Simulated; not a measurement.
# Sb: from a guess to a relaxed structure, part 2 of 3

The task: take a trial cell of Sb to zero force and stress.

DFT PBE, scalar-relativistic, plane waves, PAW.

### Step 3. Coarse relaxation

Input file input.yaml:

```yaml
crystal:
  lattice:
    - [3.17509083, -3.29692782, 0.0]
    - [3.17509083, 3.29692782, 0.0]
    - [-1.15134657, 0.0, 7.20268681]
  atoms:
    - { symbol: Sb, position: [0.15842726, 0.45266456, 0.37805889] }
    - { symbol: Sb, position: [0.54733544, 0.84157274, 0.12194111] }
    - { symbol: Sb, position: [0.84157274, 0.54733544, 0.62194111] }
    - { symbol: Sb, position: [0.45266456, 0.15842726, 0.87805889] }
    - { symbol: Sb, position: [0.0, 0.5, 0.0] }
    - { symbol: Sb, position: [0.5, 0.0, 0.5] }
basis:
  ecutwfc: 420
kpoints:
  mp_grid: { grid: [4, 4, 4] }
hamiltonian:
  xc: pbe
scf:
  occupations: { method: gaussian, width: 0.1 }
  lower_state_search: "off"
output:
  forces: true
  stress: true
  eigenvalues: true
relax:
  adjacent_minimum: "off"
  f_tol: 0.04
  max_steps: 70
  cell: { stress_tol: 0.4 }
```

Launch:

```console
$ dft run input.yaml --threads 1 --pin off --max-ram 2560MiB --backend cpu --events-out ev --progress --plain --runs-dir out
```

What it wrote:

```text
Warning: RAYON_NUM_THREADS=1 ignored (pool sized by the plan → 1); use --threads N
Engine: dft, aarch64-unknown-linux-gnu
Pseudopotentials: kind: paw
Pseudopotential: Sb, paw, valence charge 15, recommended cutoff 420 eV (normal), Sb.paw
Functional definition: PBE
  parameter kappa = 0.804
  parameter beta = 0.06672455060314922
  exchange = pbe_x(kappa = kappa, mu = beta*pi^2/3)
  correlation = pbe_c(beta = beta)
Crystal: 6 atoms, lattice volume = 150.796 Å³
Basis set: ecut = 420 eV, 2963 PW (Γ), exchange–correlation on 64×64×100 points (8 copies of the dense FFT grid, shifted against one another)
Bands: 54, of which v1, the nominal top of the filled ones, is band 45 counted from 1 (44 counted from 0)
Symmetry: 4 space group operations
Space group: C2/c (ITA 15), of the structure as read, at distance tolerance 5.3e-5 Å
k-points: 24 of 64
Non-local potential: Sb, projectors of the file, l = 0: 2, l = 1: 2, l = 2: 2, l = 3: 2
PAW form: soft (Blöchl's): semilocal exchange-correlation on the pseudo side does not see the compensation charge
PAW one-centre angular grid: Sb, 590 points (default); XC on 64 Gauss nodes
Initial density: superposition of atomic densities (neutral atoms: chi_scale 0, normalization atom), corrected by the library's trained network
Initial wavefunctions: pseudopotential atomic-orbital guess
Functional: x = pbe(κ = 0.804, μ = 0.2195149727645171), c = pbe(β = 0.06672455060314922)
SCF iter   1: F=—  HF=-38901.404915 eV  |F-HF|=—  |Δ(HF+E_count)|=         —  Δρ=2.40e-3  dr2=9.58e-3  ethr=1.77e-3  ⟨swp⟩=7.8  Hψ=5311  notcnv=0  defer=4
preconditioner: auto → Kerker (q_TF=auto, 2.503 Å⁻¹)  [metal: Δε(μ)=0.070 eV  Ē_g=8.868 eV  σ=0.100 eV  W_gap=0.38  n_scr=38 (ndim 8)  ℏωp=16.6 eV  f_vac=0.000  D(μ)=2.98/eV (n_scr^D=16)]
SCF iter   2: F=—  HF=-38901.405136 eV  |F-HF|=—  |Δ(HF+E_count)|=   2.21e-4  Δρ=1.52e-3  dr2=3.80e-3  ethr=1.06e-5  ⟨swp⟩=2.0  Hψ=1806  notcnv=0  defer=4
SCF iter   3: F=—  HF=-38901.405009 eV  |F-HF|=—  |Δ(HF+E_count)|=   1.27e-4  Δρ=2.59e-4  dr2=1.26e-4  ethr=4.22e-6  ⟨swp⟩=2.0  Hψ=1589  notcnv=0  defer=4
SCF iter   4: F=—  HF=-38901.404998 eV  |F-HF|=—  |Δ(HF+E_count)|=   1.04e-5  Δρ=1.14e-4  dr2=2.42e-5  ethr=1.40e-7  ⟨swp⟩=3.0  Hψ=2412  notcnv=0  defer=4
SCF iter   5: F=—  HF=-38901.404987 eV  |F-HF|=—  |Δ(HF+E_count)|=   1.12e-5  Δρ=3.07e-5  dr2=2.39e-6  ethr=2.69e-8  ⟨swp⟩=2.0  Hψ=1546  notcnv=0  defer=4
SCF iter   6: F=—  HF=-38901.404988 eV  |F-HF|=—  |Δ(HF+E_count)|=   6.71e-7  Δρ=9.18e-6  dr2=1.93e-7  ethr=2.65e-9  ⟨swp⟩=2.0  Hψ=1600  notcnv=0  defer=4
SCF iter   7: F=-38901.404988 eV  HF=-38901.404988 eV  |F-HF|=5.19e-9  |Δ(HF+E_count)|=   8.97e-8  Δρ=2.95e-6  dr2=1.98e-8  ethr=1.11e-10  ⟨swp⟩=10.2  Hψ=5051  notcnv=0
SCF 1 converged in 7 iterations: F = -38901.404988 eV  dr2 = 1.98e-8
relax step   1: F+E_penalty+E_count = -38901.40498802 eV  Δ(F+E_penalty+E_count) = +0.000e0 eV  max|allowed force component| = 2.780e0 eV/Å  Δτ_max = 0.0000 Å  P = +28.274 GPa  Ω = 150.796 Å³  (7 SCF iters, dr2 threshold 1.00e-7 eV, accepted)
Crystal: 6 atoms, lattice volume = 168.103 Å³
Basis set: ecut = 420 eV, 3273 PW (Γ), exchange–correlation on 64×64×100 points (8 copies of the dense FFT grid, shifted against one another)
Initial density: handed on by an earlier stage of this run
Initial wavefunctions: those handed on with the density
iter 1 solved again at ethr=5.93e-5 eV; its pass at ethr=3.10e-3 eV (dr2=5.34e-2 eV) is discarded
SCF iter   1: F=—  HF=-38904.218083 eV  |F-HF|=—  |Δ(HF+E_count)|=         —  Δρ=5.59e-3  dr2=5.40e-2  ethr=5.93e-5  ⟨swp⟩=1.2  Hψ=7300  notcnv=0
preconditioner: auto → Kerker (q_TF=auto, 2.458 Å⁻¹)  [metal: Δε(μ)=0.021 eV  Ē_g=8.206 eV  σ=0.100 eV  W_gap=0.12  n_scr=38 (ndim 8)  ℏωp=15.7 eV  f_vac=0.004  D(μ)=3.40/eV (n_scr^D=18)]
SCF iter   2: F=—  HF=-38904.215462 eV  |F-HF|=—  |Δ(HF+E_count)|=   2.62e-3  Δρ=3.28e-3  dr2=2.30e-2  ethr=5.93e-5  ⟨swp⟩=1.0  Hψ=1296  notcnv=0
SCF iter   3: F=—  HF=-38904.213275 eV  |F-HF|=—  |Δ(HF+E_count)|=   2.19e-3  Δρ=6.80e-4  dr2=1.76e-3  ethr=2.55e-5  ⟨swp⟩=2.0  Hψ=1601  notcnv=0
SCF iter   4: F=—  HF=-38904.213293 eV  |F-HF|=—  |Δ(HF+E_count)|=   1.75e-5  Δρ=2.94e-4  dr2=2.91e-4  ethr=1.96e-6  ⟨swp⟩=2.0  Hψ=1653  notcnv=0
SCF iter   5: F=—  HF=-38904.213372 eV  |F-HF|=—  |Δ(HF+E_count)|=   7.92e-5  Δρ=7.66e-5  dr2=1.68e-5  ethr=3.23e-7  ⟨swp⟩=2.0  Hψ=1658  notcnv=0
SCF iter   6: F=—  HF=-38904.213381 eV  |F-HF|=—  |Δ(HF+E_count)|=   9.07e-6  Δρ=1.97e-5  dr2=1.18e-6  ethr=1.87e-8  ⟨swp⟩=2.0  Hψ=1658  notcnv=0
SCF iter   7: F=-38904.213381 eV  HF=-38904.213381 eV  |F-HF|=3.70e-8  |Δ(HF+E_count)|=   4.34e-7  Δρ=6.24e-6  dr2=1.31e-7  ethr=6.67e-10  ⟨swp⟩=7.1  Hψ=5183  notcnv=0
SCF 2 converged in 7 iterations: F = -38904.213381 eV  dr2 = 1.31e-7
relax step   2: F+E_penalty+E_count = -38904.21338128 eV  Δ(F+E_penalty+E_count) = -2.808e0 eV  max|allowed force component| = 2.905e-1 eV/Å  Δτ_max = 0.0767 Å  P = +12.253 GPa  Ω = 168.103 Å³  energy of the carried Pulay correction = -4.939e-3 eV  (7 SCF iters, dr2 threshold 6.00e-7 eV, accepted)
Crystal: 6 atoms, lattice volume = 185.502 Å³
Basis set: ecut = 420 eV, 3635 PW (Γ), exchange–correlation on 64×64×100 points (8 copies of the dense FFT grid, shifted against one another)
iter 1 solved again at ethr=1.59e-5 eV; its pass at ethr=3.10e-3 eV (dr2=1.43e-2 eV) is discarded
SCF iter   1: F=—  HF=-38905.201185 eV  |F-HF|=—  |Δ(HF+E_count)|=         —  Δρ=2.36e-3  dr2=1.45e-2  ethr=1.59e-5  ⟨swp⟩=1.8  Hψ=7422  notcnv=0
preconditioner: auto → LDOS  [metal: Δε(μ)=0.047 eV  Ē_g=7.738 eV  σ=0.100 eV  W_gap=0.25  n_scr=42 (ndim 8)  ℏωp=14.9 eV  f_vac=0.013  D(μ)=3.17/eV (n_scr^D=18)  β→1.0]
SCF iter   2: F=—  HF=-38905.200919 eV  |F-HF|=—  |Δ(HF+E_count)|=   2.65e-4  Δρ=9.07e-4  dr2=1.60e-3  ethr=1.59e-5  ⟨swp⟩=3.0  Hψ=2237  notcnv=0
preconditioner: auto → Kerker (q_TF=auto, 2.418 Å⁻¹)  [metal: Δε(μ)=0.043 eV  Ē_g=7.741 eV  σ=0.100 eV  W_gap=0.23  n_scr=42 (ndim 8)  ℏωp=14.9 eV  f_vac=0.007  D(μ)=3.32/eV (n_scr^D=18)  β→0.5]
SCF iter   3: F=—  HF=-38905.200703 eV  |F-HF|=—  |Δ(HF+E_count)|=   2.17e-4  Δρ=3.40e-4  dr2=2.60e-4  ethr=1.78e-6  ⟨swp⟩=2.0  Hψ=2135  notcnv=0
SCF iter   4: F=—  HF=-38905.200749 eV  |F-HF|=—  |Δ(HF+E_count)|=   4.64e-5  Δρ=1.20e-4  dr2=3.93e-5  ethr=2.89e-7  ⟨swp⟩=1.6  Hψ=1515  notcnv=0
SCF iter   5: F=—  HF=-38905.200758 eV  |F-HF|=—  |Δ(HF+E_count)|=   9.57e-6  Δρ=2.73e-5  dr2=2.55e-6  ethr=4.37e-8  ⟨swp⟩=3.0  Hψ=2180  notcnv=0
SCF iter   6: F=-38905.200760 eV  HF=-38905.200760 eV  |F-HF|=1.09e-7  |Δ(HF+E_count)|=   1.79e-6  Δρ=7.77e-6  dr2=1.82e-7  ethr=6.67e-10  ⟨swp⟩=7.3  Hψ=5270  notcnv=0
SCF 3 converged in 6 iterations: F = -38905.200760 eV  dr2 = 1.82e-7
relax step   3: F+E_penalty+E_count = -38905.20076038 eV  Δ(F+E_penalty+E_count) = -9.874e-1 eV  max|allowed force component| = 1.309e-1 eV/Å  Δτ_max = 0.0435 Å  P = +4.195 GPa  Ω = 185.502 Å³  energy of the carried Pulay correction = -9.394e-3 eV  (6 SCF iters, dr2 threshold 6.00e-7 eV, accepted)
[... from here on, the SCF cycles and remarks between the steps are left out ...]
relax step   4: F+E_penalty+E_count = -38905.52672476 eV  Δ(F+E_penalty+E_count) = -3.260e-1 eV  max|allowed force component| = 3.032e-2 eV/Å  Δτ_max = 0.0851 Å  P = +0.541 GPa  Ω = 195.219 Å³  energy of the carried Pulay correction = -1.169e-2 eV  (5 SCF iters, dr2 threshold 6.00e-7 eV, accepted)
relax step   5: F+E_penalty+E_count = -38905.68453865 eV  Δ(F+E_penalty+E_count) = -1.578e-1 eV  max|allowed force component| = 2.658e-1 eV/Å  Δτ_max = 0.1047 Å  P = -0.314 GPa  Ω = 192.714 Å³  energy of the carried Pulay correction = -1.111e-2 eV  (6 SCF iters, dr2 threshold 6.00e-7 eV, accepted)
relax step   6: F+E_penalty+E_count = -38905.74839986 eV  Δ(F+E_penalty+E_count) = -6.386e-2 eV  max|allowed force component| = 3.322e-1 eV/Å  Δτ_max = 0.0652 Å  P = -1.301 GPa  Ω = 192.330 Å³  energy of the carried Pulay correction = -1.102e-2 eV  (6 SCF iters, dr2 threshold 6.00e-7 eV, accepted)
relax step   7: F+E_penalty+E_count = -38905.81151067 eV  Δ(F+E_penalty+E_count) = -6.311e-2 eV  max|allowed force component| = 9.987e-2 eV/Å  Δτ_max = 0.0946 Å  P = -0.599 GPa  Ω = 188.489 Å³  energy of the carried Pulay correction = -1.011e-2 eV  (6 SCF iters, dr2 threshold 6.00e-7 eV, accepted)
relax step   8: F+E_penalty+E_count = -38905.84207265 eV  Δ(F+E_penalty+E_count) = -3.056e-2 eV  max|allowed force component| = 3.788e-2 eV/Å  Δτ_max = 0.0271 Å  P = +0.313 GPa  Ω = 186.735 Å³  energy of the carried Pulay correction = -9.693e-3 eV  (5 SCF iters, dr2 threshold 6.00e-7 eV, accepted)
relax step   9: F+E_penalty+E_count = -38905.84610162 eV  Δ(F+E_penalty+E_count) = -4.029e-3 eV  max|allowed force component| = 1.090e-2 eV/Å  Δτ_max = 0.0125 Å  P = -0.053 GPa  Ω = 187.558 Å³  energy of the carried Pulay correction = -9.891e-3 eV  (4 SCF iters, dr2 threshold 6.00e-7 eV, accepted)
relax step  10: F+E_penalty+E_count = -38905.94144611 eV  Δ(F+E_penalty+E_count) = -9.534e-2 eV  max|allowed force component| = 1.131e-2 eV/Å  Δτ_max = 0.0000 Å  P = +0.941 GPa  Ω = 187.558 Å³  stress off target by 1.67e0 GPa  SCF on the basis re-selected at this cell (its energy is not comparable with the rows above)  (6 SCF iters)
relax step  11: F+E_penalty+E_count = -38905.96369843 eV  Δ(F+E_penalty+E_count) = -2.225e-2 eV  max|allowed force component| = 8.107e-3 eV/Å  Δτ_max = 0.0036 Å  P = +0.235 GPa  Ω = 190.231 Å³  energy of the carried Pulay correction = -5.390e-4 eV  (5 SCF iters, dr2 threshold 6.00e-7 eV, accepted)
relax step  12: F+E_penalty+E_count = -38905.96619593 eV  Δ(F+E_penalty+E_count) = -2.497e-3 eV  max|allowed force component| = 3.298e-3 eV/Å  Δτ_max = 0.0052 Å  P = +0.002 GPa  Ω = 191.134 Å³  energy of the carried Pulay correction = -7.276e-4 eV  (4 SCF iters, dr2 threshold 6.00e-7 eV, accepted)
iter 1 solved again at ethr=1.69e-7 eV; its pass at ethr=3.10e-3 eV (dr2=1.52e-4 eV) is discarded
SCF iter   1: F=—  HF=-38905.966812 eV  |F-HF|=—  |Δ(HF+E_count)|=         —  Δρ=2.49e-5  dr2=4.15e-7  ethr=1.69e-7  ⟨swp⟩=3.1  Hψ=8108  notcnv=0
preconditioner: auto → Kerker (q_TF=auto, 2.406 Å⁻¹)  [metal: Δε(μ)=0.022 eV  Ē_g=7.521 eV  σ=0.100 eV  W_gap=0.12  n_scr=36 (ndim 8)  ℏωp=14.7 eV  f_vac=0.009  D(μ)=3.74/eV (n_scr^D=28)]
SCF iter   2: F=—  HF=-38905.966819 eV  |F-HF|=—  |Δ(HF+E_count)|=   7.54e-6  Δρ=1.36e-5  dr2=1.88e-7  ethr=4.61e-10  ⟨swp⟩=2.2  Hψ=2375  notcnv=0
SCF iter   3: F=—  HF=-38905.966819 eV  |F-HF|=—  |Δ(HF+E_count)|=   2.31e-7  Δρ=2.66e-6  dr2=3.16e-8  ethr=2.09e-10  ⟨swp⟩=2.0  Hψ=1658  notcnv=0
SCF iter   4: F=-38905.966819 eV  HF=-38905.966819 eV  |F-HF|=1.75e-9  |Δ(HF+E_count)|=   7.33e-9  Δρ=1.36e-6  dr2=3.72e-9  ethr=4.27e-12  ⟨swp⟩=4.6  Hψ=5330  notcnv=0
SCF 13 converged in 4 iterations: F = -38905.966819 eV  dr2 = 3.72e-9
relax step  13: F+E_penalty+E_count = -38905.96681948 eV  Δ(F+E_penalty+E_count) = -6.236e-4 eV  max|allowed force component| = 3.310e-3 eV/Å  Δτ_max = 0.0000 Å  P = -0.004 GPa  Ω = 191.134 Å³  stress off target by 1.18e-1 GPa  SCF on the basis re-selected at this cell (its energy is not comparable with the rows above)  (4 SCF iters)
basis re-selected at this cell: Δ(F+E_penalty+E_count) = -6.236e-4 eV, ΔP = -0.006 GPa vs the last step (what re-selecting the basis moved, of the pressure what is left beyond the Pulay correction that the steps carried, after the strain that the cell walked since its last selection, with what the two solves' SCF thresholds leave and, on support functions, any second-order correction that the steps lacked; it is no measure of the basis error at this ecutwfc). This SCF's stress stands 1.18e-1 GPa from its target on what of the cell is left free (relax.cell.stress_tol is 4.00e-1 GPa) and its largest allowed force component is 3.31e-3 eV/Å (relax.f_tol is 4.00e-2 eV/Å): within both
SCF converged after 4 iterations
Free energy (F): -38905.966819 eV
Harris-Foulkes:  -38905.966819 eV  (|F-HF|=1.75e-9)
Internal energy: -38905.948135 eV  (E = F + TS)
E sigma→0 (E₀):  -38905.957477 eV
Entropy (-TS):   -0.018685 eV (-3.114 meV/atom)
Fermi energy:    9.233426 eV
--- Per-component energies (eV) ---
  E_band       = -1078.409357
  E_kinetic    = 1237.801097
  E_local      = -9863.307577  (includes V_loc(G=0)·N_el)
  E_nonlocal   = 2171.042902
  E_hartree    = 4456.649938
  E_xc         = -828.907506
  E_vxc        = -575.005809  (∫ρ·V_xc dr)
  E_paw        = -27449.629353  (= ΣΔE_a)
  E_vpaw       = -2962.242038  (= ΣTr[D̂ρ^β])
  E_aug_tail   = -0.000009  (compensation charges beyond the density's cutoff)
  E_ewald      = -8629.597626
  E_smearing   = -0.018685  (= −TS)
  E_closure    = -0.000000  (closes the sum)
  Σ components = -38905.966819   (vs F -38905.966819, Δ=0.00e0)
--- Forces (eV/Å), atoms counted from 1 ---
  atom   1  Sb    -0.00274953     0.00331042    -0.00074752
  atom   2  Sb     0.00274953     0.00331042     0.00074752
  atom   3  Sb     0.00274953    -0.00331042     0.00074752
  atom   4  Sb    -0.00274953    -0.00331042    -0.00074752
  atom   5  Sb     0.00000000     0.00000000     0.00000000
  atom   6  Sb    -0.00000000     0.00000000     0.00000000
  max |Σ_I F_I| component: 8.67e-19 eV/Å
--- Stress (GPa, compression-positive) ---
       -0.037323       0.000000      -0.063110
        0.000000      -0.066365      -0.000000
       -0.063110      -0.000000       0.092248
  P = ⅓ Tr σ = -0.0038 GPa (-0.038 kbar)
--- Band table (eV; the first three rows and the last of 24) ---
  k-point 0: bands = ["-20.0934", "-20.0916", "-20.0663", "-20.0541", "-20.0457", "-20.0279", "-20.0270", "-20.0155", "-20.0082", "-20.0057", "-19.9987", "-19.9922", "-19.9853", "-19.9813", "-19.9762", "-19.9722", "-19.9643", "-19.9436", "-19.9391", "-19.9336", "-19.9287", "-19.9248", "-19.9239", "-19.9188", "-19.9060", "-19.9034", "-19.8941", "-19.8909", "-19.8798", "-19.8763", "-3.0405", "-1.0569", "-0.1815", "0.8603", "1.6200", "1.7509", "5.0264", "5.3013", "5.9755", "6.4231", "6.7837", "7.7412", "8.3427", "8.3705", "8.8957", "9.4171", "9.6143", "10.0443", "10.5785", "11.1425", "11.3375", "11.7877", "12.5713", "12.7886"]
  k-point 1: bands = ["-20.0923", "-20.0913", "-20.0637", "-20.0558", "-20.0467", "-20.0355", "-20.0275", "-20.0148", "-20.0141", "-20.0079", "-20.0008", "-19.9963", "-19.9791", "-19.9784", "-19.9682", "-19.9651", "-19.9562", "-19.9435", "-19.9383", "-19.9360", "-19.9336", "-19.9231", "-19.9198", "-19.9190", "-19.9077", "-19.9063", "-19.8972", "-19.8937", "-19.8801", "-19.8763", "-2.8866", "-1.7111", "0.5680", "0.9502", "1.3185", "1.9086", "5.1202", "5.4373", "5.8629", "6.5478", "6.7848", "6.9096", "7.7261", "8.0167", "8.9568", "9.5988", "10.0652", "10.4499", "10.5166", "10.8935", "11.3851", "11.8083", "12.5161", "12.9912"]
  k-point 2: bands = ["-20.0912", "-20.0912", "-20.0583", "-20.0583", "-20.0459", "-20.0459", "-20.0241", "-20.0241", "-20.0106", "-20.0106", "-20.0016", "-20.0016", "-19.9749", "-19.9749", "-19.9605", "-19.9605", "-19.9461", "-19.9461", "-19.9385", "-19.9385", "-19.9250", "-19.9250", "-19.9186", "-19.9186", "-19.9132", "-19.9132", "-19.8979", "-19.8979", "-19.8779", "-19.8779", "-2.4317", "-2.4317", "1.0194", "1.0194", "1.5910", "1.5910", "5.5266", "5.5266", "5.7533", "5.7533", "6.8460", "6.8460", "7.6665", "7.6665", "9.0591", "9.0591", "10.4530", "10.4530", "10.4927", "10.4927", "11.8849", "11.8849", "13.1073", "13.1073"]
  k-point 23: bands = ["-20.0931", "-20.0931", "-20.0583", "-20.0583", "-20.0511", "-20.0511", "-20.0098", "-20.0098", "-20.0031", "-20.0031", "-19.9981", "-19.9981", "-19.9750", "-19.9750", "-19.9634", "-19.9634", "-19.9427", "-19.9427", "-19.9364", "-19.9364", "-19.9233", "-19.9233", "-19.9199", "-19.9199", "-19.9141", "-19.9141", "-19.9093", "-19.9093", "-19.8855", "-19.8855", "-1.0020", "-1.0020", "-0.4863", "-0.4863", "0.8629", "0.8629", "4.7974", "4.7974", "5.1552", "5.1552", "6.1682", "6.1682", "8.1220", "8.1220", "10.9908", "10.9908", "11.5769", "11.5769", "11.9359", "11.9359", "12.4623", "12.4623", "13.0095", "13.0095"]
--- Relaxed structure (11 steps of the walk, 11 accepted, 2 SCFs on fresh bases) ---
  F+E_penalty+E_count = -38905.96681948 eV   max|allowed force component| = 3.310e-3 eV/Å   (the final SCF, on the basis selected at the relaxed cell)
  cell:  # Å, volume = 191.1342 Å³
    - [3.3322772074276963, -3.8025992857294604, -0.457799151018155]
    - [3.3322772074276963, 3.8025992857294604, -0.457799151018155]
    - [-2.246861655837644, 1.4706594127166618e-31, 7.850684929563947]
  atoms:
    - { symbol: Sb, position: [0.1226525978755831, 0.3814654805035988, 0.3609948180004752] }
    - { symbol: Sb, position: [0.6185345194964013, 0.8773474021244171, 0.13900518199952477] }
    - { symbol: Sb, position: [0.8773474021244172, 0.6185345194964014, 0.6390051819995247] }
    - { symbol: Sb, position: [0.38146548050359885, 0.12265259787558314, 0.8609948180004754] }
    - { symbol: Sb, position: [-3.2959746043559335e-17, 0.4999999999999999, 0.0] }
    - { symbol: Sb, position: [0.5, 2.7755575615628914e-17, 0.5] }
```

Wall time 3.1 min (1 thread of Arm Neoverse V1, shared host); peak memory 0.5 GiB.

Step by step:

```
step  E - E(step 1) (eV/cell)  largest force component (eV/Å)  pressure (GPa)  volume (Å³)
   1                   0.0000                          2.7803           28.27       150.80
   2                  -2.8084                          0.2905           12.25       168.10
   3                  -3.7958                          0.1309            4.19       185.50
   4                  -4.1217                          0.0303            0.54       195.22
   5                  -4.2796                          0.2658           -0.31       192.71
   6                  -4.3434                          0.3322           -1.30       192.33
   7                  -4.4065                          0.0999           -0.60       188.49
   8                  -4.4371                          0.0379            0.31       186.74
   9                  -4.4411                          0.0109           -0.05       187.56
  10                  -4.5365                          0.0113            0.94       187.56
  11                  -4.5587                          0.0081            0.23       190.23
  12                  -4.5612                          0.0033            0.00       191.13
  13                  -4.5618                          0.0033            0.00       191.13
```

Step 1 is the start. Steps 10, 13 each repeat the geometry before them on a plane-wave basis chosen anew, so the energy can jump there without any move.

Lengths and angles in the start's conventional setting:

|  | before | after | change |
| --- | --- | --- | --- |
| a (Å) | 6.350 | 6.727 | +5.9 % |
| b (Å) | 6.594 | 7.605 | +15.3 % |
| c (Å) | 7.294 | 8.166 | +12.0 % |
| β (°) | 99.08 | 113.79 | +14.8 % |
| volume (Å³/atom) | 25.13 | 31.86 | +26.8 % |
| shortest distance (Å) | 2.429 | 2.927 | +20.5 % |
| space group (0.01 Å) | C2/c | C2/c | same |

Forces and stress were held to the start's 4 operations: a distortion of lower symmetry was not tested.

(Part 2 of 3 ends here.)
